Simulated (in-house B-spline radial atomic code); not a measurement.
# Rg⁷⁺: excited configurations in jj coupling

Wanted: excitation energies of Rg⁷⁺ as differences of total energies (ΔSCF).

Method: Dirac-Hartree-Fock, average of configuration, Fermi nucleus, basis-set limit. Code: in-house B-spline radial atomic code version 1.

### 1 Starting point

| Item | Value |
| --- | --- |
| element | roentgenium (Z = 111) |
| charge | +7 |
| electrons | 104 |
| configuration | 1s2 2s2 2p6 3s2 3p6 3d10 4s2 4p6 4d10 4f14 5s2 5p6 5d10 5f14 6s2 6p6 6d-4 |
| Hamiltonian | Dirac-Coulomb |
| nucleus | Fermi, rms radius 6.052 fm |

In configurations, a minus sign after the shell means j = l − 1/2 and a plus sign j = l + 1/2; the count of electrons follows.

The configuration is taken from the isoelectronic series, and need not be the lowest at this charge.

Settings of the run:

```ini
Z = 111
electrons = 104.0
configuration = 1s2 2s2 2p6 3s2 3p6 3d10 4s2 4p6 4d10 4f14 5s2 5p6 5d10 5f14 6s2 6p6 6d-4
hamiltonian = dirac
method = hf
spin_polarised = False
nucleus = fermi
rms_radius = 6.0522139476378785
mass_number = 282
atomic_mass = 282.169343
speed_of_light = 137.035999084
```

This reference run was done before. Its total energy is -46159.763591 hartree, and its levels are (the highest eight at most):

| orbital | occupation | energy (eV) | <r> (bohr) |
| --- | --- | --- | --- |
| 5d3/2 | 4 | -400.85 | 0.5894 |
| 5d5/2 | 6 | -370.51 | 0.6157 |
| 6s1/2 | 2 | -237.65 | 0.9546 |
| 6p1/2 | 2 | -197.77 | 1.018 |
| 5f5/2 | 6 | -175.73 | 0.7186 |
| 5f7/2 | 8 | -168.99 | 0.7302 |
| 6p3/2 | 4 | -148.36 | 1.206 |
| 6d3/2 | 4 | -100.54 | 1.446 |

### 2 1s2 2s2 2p6 3s2 3p6 3d10 4s2 4p6 4d10 4f14 5s2 5p6 5d-3 5d+6 5f14 6s2 6p6 6d-4 9s1

Settings of the run:

```ini
Z = 111
electrons = 104.0
configuration = 1s2 2s2 2p6 3s2 3p6 3d10 4s2 4p6 4d10 4f14 5s2 5p6 5d-3 5d+6 5f14 6s2 6p6 6d-4 9s1
hamiltonian = dirac
method = hf
spin_polarised = False
nucleus = fermi
rms_radius = 6.0522139476378785
mass_number = 282
atomic_mass = 282.169343
speed_of_light = 137.035999084
```

The program writes no log. Results of the run, from its result record (rounded, main fields):

```text
status: converged
iterations: 10
energy [hartree]: {"total": -46146.4240869, "kinetic": 65121.4739043, "nuclear": -126690.895133, "coulomb": 16080.5235207, "exact_exchange": -657.526378581}
breit [hartree]: {"gaunt": 85.5537, "retardation": -8.680854, "frequency_dependence": -2.451919}
qed [hartree]: {"uehling": -28.96438, "wichmann_kroll": 1.820961}
recoil [hartree]: 0.04388189
orbitals [hartree, bohr; first row names the columns]:
  - ["name", "occ", "eps", "<r>"]
  - ["1s1/2", 2.0, -6904.9427, 0.0099944]
  - ["2s1/2", 2.0, -1408.5057, 0.040982]
  - ["2p1/2", 2.0, -1369.4589, 0.031926]
  - ["2p3/2", 4.0, -990.74132, 0.045099]
  - ["3s1/2", 2.0, -383.37656, 0.10847]
  - ["3p1/2", 2.0, -364.74917, 0.10044]
  - ["3p3/2", 4.0, -272.75555, 0.12383]
  - ["3d3/2", 4.0, -244.06997, 0.10574]
  - ["3d5/2", 6.0, -228.25753, 0.11214]
  - ["4s1/2", 2.0, -113.9092, 0.23296]
  - ["4p1/2", 2.0, -104.8386, 0.22868]
  - ["4p3/2", 4.0, -78.503196, 0.27061]
  - ["4d3/2", 4.0, -64.429863, 0.2626]
  - ["4d5/2", 6.0, -60.124131, 0.27372]
  - ["4f5/2", 6.0, -41.69647, 0.25317]
  - ["4f7/2", 8.0, -40.453594, 0.25847]
  - ["5s1/2", 2.0, -33.058379, 0.46406]
  - ["5p1/2", 2.0, -28.906196, 0.47198]
  - ["5p3/2", 4.0, -21.535834, 0.55374]
  - ["5d3/2", 3.0, -15.533576, 0.58987]
  - ["5d5/2", 6.0, -14.421902, 0.61193]
  - ["5f5/2", 6.0, -7.1365882, 0.70867]
  - ["5f7/2", 8.0, -6.9636514, 0.71715]
  - ["6s1/2", 2.0, -9.3610149, 0.94284]
  - ["6p1/2", 2.0, -7.8589327, 1.0032]
  - ["6p3/2", 4.0, -5.9718186, 1.1805]
  - ["6d3/2", 4.0, -4.1335535, 1.3916]
  - ["9s1/2", 1.0, -1.173248, 5.1793]
sum_r [bohr^k]: {"-1": 1142.169, "1": 49.51748, "2": 65.87825}
energy_minus_base [hartree]: 13.3395044
```

It took 1.5 s on 1 thread, shared host.

energy_minus_base is the energy less that of the reference run.

### 3 Run with 1s2 2s2 2p6 3s2 3p6 3d10 4s2 4p6 4d10 4f14 5s2 5p6 5d-4 5d+5 5f14 6s2 6p6 6d-1 6d+3 6f+1

Settings of the run:

```ini
Z = 111
electrons = 104.0
configuration = 1s2 2s2 2p6 3s2 3p6 3d10 4s2 4p6 4d10 4f14 5s2 5p6 5d-4 5d+5 5f14 6s2 6p6 6d-1 6d+3 6f+1
hamiltonian = dirac
method = hf
spin_polarised = False
nucleus = fermi
rms_radius = 6.0522139476378785
mass_number = 282
atomic_mass = 282.169343
speed_of_light = 137.035999084
```

Result record:

```text
status: converged
iterations: 10
energy [hartree]: {"total": -46147.8684292, "kinetic": 65123.8256333, "nuclear": -126716.680214, "coulomb": 16101.7408904, "exact_exchange": -656.754738935}
breit [hartree]: {"gaunt": 85.55977, "retardation": -8.680771, "frequency_dependence": -2.45135}
qed [hartree]: {"uehling": -28.96393, "wichmann_kroll": 1.820938}
recoil [hartree]: 0.04387769
orbitals [hartree, bohr; first row names the columns]:
  - ["name", "occ", "eps", "<r>"]
  - ["1s1/2", 2.0, -6904.7072, 0.0099944]
  - ["2s1/2", 2.0, -1408.2728, 0.040982]
  - ["2p1/2", 2.0, -1369.2333, 0.031926]
  - ["2p3/2", 4.0, -990.50341, 0.045099]
  - ["3s1/2", 2.0, -383.14795, 0.10847]
  - ["3p1/2", 2.0, -364.52468, 0.10044]
  - ["3p3/2", 4.0, -272.52613, 0.12383]
  - ["3d3/2", 4.0, -243.85347, 0.10574]
  - ["3d5/2", 6.0, -228.0229, 0.11214]
  - ["4s1/2", 2.0, -113.68494, 0.23297]
  - ["4p1/2", 2.0, -104.62774, 0.22867]
  - ["4p3/2", 4.0, -78.277553, 0.27063]
  - ["4d3/2", 4.0, -64.227871, 0.26235]
  - ["4d5/2", 6.0, -59.889933, 0.27401]
  - ["4f5/2", 6.0, -41.482715, 0.25322]
  - ["4f7/2", 8.0, -40.226483, 0.25848]
  - ["5s1/2", 2.0, -32.852492, 0.46417]
  - ["5p1/2", 2.0, -28.791164, 0.47272]
  - ["5p3/2", 4.0, -21.281027, 0.5537]
  - ["5d3/2", 4.0, -15.323291, 0.58744]
  - ["5d5/2", 5.0, -14.232683, 0.61081]
  - ["5f5/2", 6.0, -6.9999295, 0.7034]
  - ["5f7/2", 8.0, -6.7245109, 0.72135]
  - ["6s1/2", 2.0, -9.15697, 0.94294]
  - ["6p1/2", 2.0, -7.5566883, 0.99387]
  - ["6p3/2", 4.0, -5.8458417, 1.1856]
  - ["6d3/2", 1.0, -3.9215708, 1.3963]
  - ["6d5/2", 3.0, -3.7672119, 1.4658]
  - ["6f7/2", 1.0, -2.0485718, 2.2211]
sum_r [bohr^k]: {"-1": 1142.402, "1": 46.75622, "2": 42.3601}
energy_minus_base [hartree]: 11.8951621
```

Wall time 1.4 s (1 thread, shared host).

### 4 Run with 1s2 2s2 2p6 3s2 3p6 3d10 4s2 4p6 4d10 4f14 5s2 5p6 5d10 5f14 6s2 6p6 6d-3 10d-1

Settings of the run:

```ini
Z = 111
electrons = 104.0
configuration = 1s2 2s2 2p6 3s2 3p6 3d10 4s2 4p6 4d10 4f14 5s2 5p6 5d10 5f14 6s2 6p6 6d-3 10d-1
hamiltonian = dirac
method = hf
spin_polarised = False
nucleus = fermi
rms_radius = 6.0522139476378785
mass_number = 282
atomic_mass = 282.169343
speed_of_light = 137.035999084
```

Result record:

```text
status: converged
iterations: 9
energy [hartree]: {"total": -46156.7064925, "kinetic": 65131.7078659, "nuclear": -126746.939533, "coulomb": 16118.0652871, "exact_exchange": -659.5401123}
breit [hartree]: {"gaunt": 85.57563, "retardation": -8.683382, "frequency_dependence": -2.451206}
qed [hartree]: {"uehling": -28.96239, "wichmann_kroll": 1.82084}
recoil [hartree]: 0.04385854
orbitals [hartree, bohr; first row names the columns]:
  - ["name", "occ", "eps", "<r>"]
  - ["1s1/2", 2.0, -6904.4197, 0.0099944]
  - ["2s1/2", 2.0, -1407.9876, 0.040983]
  - ["2p1/2", 2.0, -1368.945, 0.031927]
  - ["2p3/2", 4.0, -990.22208, 0.0451]
  - ["3s1/2", 2.0, -382.90749, 0.10847]
  - ["3p1/2", 2.0, -364.27986, 0.10045]
  - ["3p3/2", 4.0, -272.29105, 0.12384]
  - ["3d3/2", 4.0, -243.6117, 0.10574]
  - ["3d5/2", 6.0, -227.78464, 0.11215]
  - ["4s1/2", 2.0, -113.47695, 0.23299]
  - ["4p1/2", 2.0, -104.41934, 0.22869]
  - ["4p3/2", 4.0, -78.076017, 0.27068]
  - ["4d3/2", 4.0, -64.028382, 0.26239]
  - ["4d5/2", 6.0, -59.695738, 0.27381]
  - ["4f5/2", 6.0, -41.276307, 0.25333]
  - ["4f7/2", 8.0, -40.022485, 0.25861]
  - ["5s1/2", 2.0, -32.726143, 0.46499]
  - ["5p1/2", 2.0, -28.66002, 0.47342]
  - ["5p3/2", 4.0, -21.238123, 0.55555]
  - ["5d3/2", 4.0, -15.243365, 0.58994]
  - ["5d5/2", 6.0, -14.135145, 0.61548]
  - ["5f5/2", 6.0, -6.9672356, 0.71576]
  - ["5f7/2", 8.0, -6.7245532, 0.72843]
  - ["6s1/2", 2.0, -9.2272233, 0.95078]
  - ["6p1/2", 2.0, -7.7259782, 1.0104]
  - ["6p3/2", 4.0, -5.9146389, 1.1953]
  - ["6d3/2", 3.0, -4.1274062, 1.4158]
  - ["10d3/2", 1.0, -0.61651881, 9.4367]
sum_r [bohr^k]: {"-1": 1142.674, "1": 53.30388, "2": 134.3636}
energy_minus_base [hartree]: 3.05709884
```

Wall time 1.5 s (1 thread, shared host).

### 5 Run with 1s2 2s2 2p6 3s2 3p6 3d10 4s2 4p6 4d10 4f14 5s2 5p6 5d10 5f14 6s2 6p6 6d+4

Settings of the run:

```ini
Z = 111
electrons = 104.0
configuration = 1s2 2s2 2p6 3s2 3p6 3d10 4s2 4p6 4d10 4f14 5s2 5p6 5d10 5f14 6s2 6p6 6d+4
hamiltonian = dirac
method = hf
spin_polarised = False
nucleus = fermi
rms_radius = 6.0522139476378785
mass_number = 282
atomic_mass = 282.169343
speed_of_light = 137.035999084
```

Result record:

```text
status: converged
iterations: 10
energy [hartree]: {"total": -46159.1830756, "kinetic": 65133.0870498, "nuclear": -126796.216453, "coulomb": 16163.8754511, "exact_exchange": -659.929123838}
breit [hartree]: {"gaunt": 85.57082, "retardation": -8.683701, "frequency_dependence": -2.451416}
qed [hartree]: {"uehling": -28.96236, "wichmann_kroll": 1.82084}
recoil [hartree]: 0.04385955
orbitals [hartree, bohr; first row names the columns]:
  - ["name", "occ", "eps", "<r>"]
  - ["1s1/2", 2.0, -6903.9752, 0.0099944]
  - ["2s1/2", 2.0, -1407.5383, 0.040983]
  - ["2p1/2", 2.0, -1368.4891, 0.031927]
  - ["2p3/2", 4.0, -989.7788, 0.0451]
  - ["3s1/2", 2.0, -382.45624, 0.10847]
  - ["3p1/2", 2.0, -363.82615, 0.10045]
  - ["3p3/2", 4.0, -271.84149, 0.12384]
  - ["3d3/2", 4.0, -243.15035, 0.10575]
  - ["3d5/2", 6.0, -227.33962, 0.11214]
  - ["4s1/2", 2.0, -113.0289, 0.23299]
  - ["4p1/2", 2.0, -103.96203, 0.2287]
  - ["4p3/2", 4.0, -77.630748, 0.27068]
  - ["4d3/2", 4.0, -63.565504, 0.26244]
  - ["4d5/2", 6.0, -59.25865, 0.27378]
  - ["4f5/2", 6.0, -40.82362, 0.25333]
  - ["4f7/2", 8.0, -39.577376, 0.25863]
  - ["5s1/2", 2.0, -32.283127, 0.46504]
  - ["5p1/2", 2.0, -28.191742, 0.47369]
  - ["5p3/2", 4.0, -20.807444, 0.55541]
  - ["5d3/2", 4.0, -14.773074, 0.59049]
  - ["5d5/2", 6.0, -13.716928, 0.61519]
  - ["5f5/2", 6.0, -6.5087939, 0.7131]
  - ["5f7/2", 8.0, -6.3021521, 0.73259]
  - ["6s1/2", 2.0, -8.7930816, 0.95308]
  - ["6p1/2", 2.0, -7.1762179, 1.005]
  - ["6p3/2", 4.0, -5.5992643, 1.2077]
  - ["6d5/2", 4.0, -3.5719789, 1.5038]
sum_r [bohr^k]: {"-1": 1143.118, "1": 45.69642, "2": 38.66657}
energy_minus_base [hartree]: 0.580515732
```

It took 1.2 s on 1 thread, shared host.

### 6 Run with 1s2 2s2 2p6 3s2 3p6 3d10 4s2 4p6 4d10 4f14 5s2 5p6 5d10 5f14 6s2 6p6 6d-2 6d+2

Settings of the run:

```ini
Z = 111
electrons = 104.0
configuration = 1s2 2s2 2p6 3s2 3p6 3d10 4s2 4p6 4d10 4f14 5s2 5p6 5d10 5f14 6s2 6p6 6d-2 6d+2
hamiltonian = dirac
method = hf
spin_polarised = False
nucleus = fermi
rms_radius = 6.0522139476378785
mass_number = 282
atomic_mass = 282.169343
speed_of_light = 137.035999084
```

Result record:

```text
status: converged
iterations: 10
energy [hartree]: {"total": -46159.4513214, "kinetic": 65133.7984044, "nuclear": -126801.10866, "coulomb": 16167.3889835, "exact_exchange": -659.530049431}
breit [hartree]: {"gaunt": 85.57415, "retardation": -8.683658, "frequency_dependence": -2.451218}
qed [hartree]: {"uehling": -28.96218, "wichmann_kroll": 1.820827}
recoil [hartree]: 0.04385896
orbitals [hartree, bohr; first row names the columns]:
  - ["name", "occ", "eps", "<r>"]
  - ["1s1/2", 2.0, -6903.9294, 0.0099944]
  - ["2s1/2", 2.0, -1407.4942, 0.040983]
  - ["2p1/2", 2.0, -1368.4488, 0.031927]
  - ["2p3/2", 4.0, -989.73145, 0.0451]
  - ["3s1/2", 2.0, -382.41636, 0.10847]
  - ["3p1/2", 2.0, -363.78741, 0.10045]
  - ["3p3/2", 4.0, -271.80109, 0.12384]
  - ["3d3/2", 4.0, -243.11629, 0.10575]
  - ["3d5/2", 6.0, -227.29643, 0.11215]
  - ["4s1/2", 2.0, -112.98966, 0.23299]
  - ["4p1/2", 2.0, -103.92825, 0.22869]
  - ["4p3/2", 4.0, -77.590382, 0.27068]
  - ["4d3/2", 4.0, -63.535743, 0.26241]
  - ["4d5/2", 6.0, -59.21422, 0.2738]
  - ["4f5/2", 6.0, -40.787454, 0.25334]
  - ["4f7/2", 8.0, -39.536927, 0.25863]
  - ["5s1/2", 2.0, -32.244796, 0.46503]
  - ["5p1/2", 2.0, -28.168562, 0.47355]
  - ["5p3/2", 4.0, -20.763196, 0.55553]
  - ["5d3/2", 4.0, -14.752773, 0.59025]
  - ["5d5/2", 6.0, -13.667018, 0.61546]
  - ["5f5/2", 6.0, -6.4840727, 0.71577]
  - ["5f7/2", 8.0, -6.2568421, 0.73137]
  - ["6s1/2", 2.0, -8.7640341, 0.95383]
  - ["6p1/2", 2.0, -7.222658, 1.0115]
  - ["6p3/2", 4.0, -5.5260567, 1.2071]
  - ["6d3/2", 2.0, -3.7013955, 1.4417]
  - ["6d5/2", 2.0, -3.5441443, 1.5088]
sum_r [bohr^k]: {"-1": 1143.162, "1": 45.60151, "2": 38.34257}
energy_minus_base [hartree]: 0.312269944
```

Run time: 1.3 s. Hardware: 1 thread, shared host.

### 7 Energies above the reference

| net move | configuration | energy above the reference (eV) | largest <r> (bohr) |
| --- | --- | --- | --- |
| 2×6d3/2 → 2×6d5/2 | 1s2 2s2 2p6 3s2 3p6 3d10 4s2 4p6 4d10 4f14 5s2 5p6 5d10 5f14 6s2 6p6 6d-2 6d+2 | 8.497 | 1.51 |
| 4×6d3/2 → 4×6d5/2 | 1s2 2s2 2p6 3s2 3p6 3d10 4s2 4p6 4d10 4f14 5s2 5p6 5d10 5f14 6s2 6p6 6d+4 | 15.797 | 1.50 |
| 6d3/2 → 10d3/2 | 1s2 2s2 2p6 3s2 3p6 3d10 4s2 4p6 4d10 4f14 5s2 5p6 5d10 5f14 6s2 6p6 6d-3 10d-1 | 83.188 | 9.44 |
| 5d5/2, 3×6d3/2 → 3×6d5/2, 6f7/2 | 1s2 2s2 2p6 3s2 3p6 3d10 4s2 4p6 4d10 4f14 5s2 5p6 5d-4 5d+5 5f14 6s2 6p6 6d-1 6d+3 6f+1 | 323.68 | 2.22 |
| 5d3/2 → 9s | 1s2 2s2 2p6 3s2 3p6 3d10 4s2 4p6 4d10 4f14 5s2 5p6 5d-3 5d+6 5f14 6s2 6p6 6d-4 9s1 | 362.99 | 5.18 |

**Reading.** At the bottom stands 2×6d3/2 → 2×6d5/2 (8.497 eV), at the top 5d3/2 → 9s (362.99 eV). Koopmans' estimate of the ionisation threshold is 100.54 eV; 2 configurations exceed it by over 2 % and could autoionise. Two partly filled shells share a symmetry and can mix in the average, which may lower the energy, for: 6d3/2 → 10d3/2; 5d5/2, 3×6d3/2 → 3×6d5/2, 6f7/2. These are averages over configurations, without correlation, not spectroscopic levels.
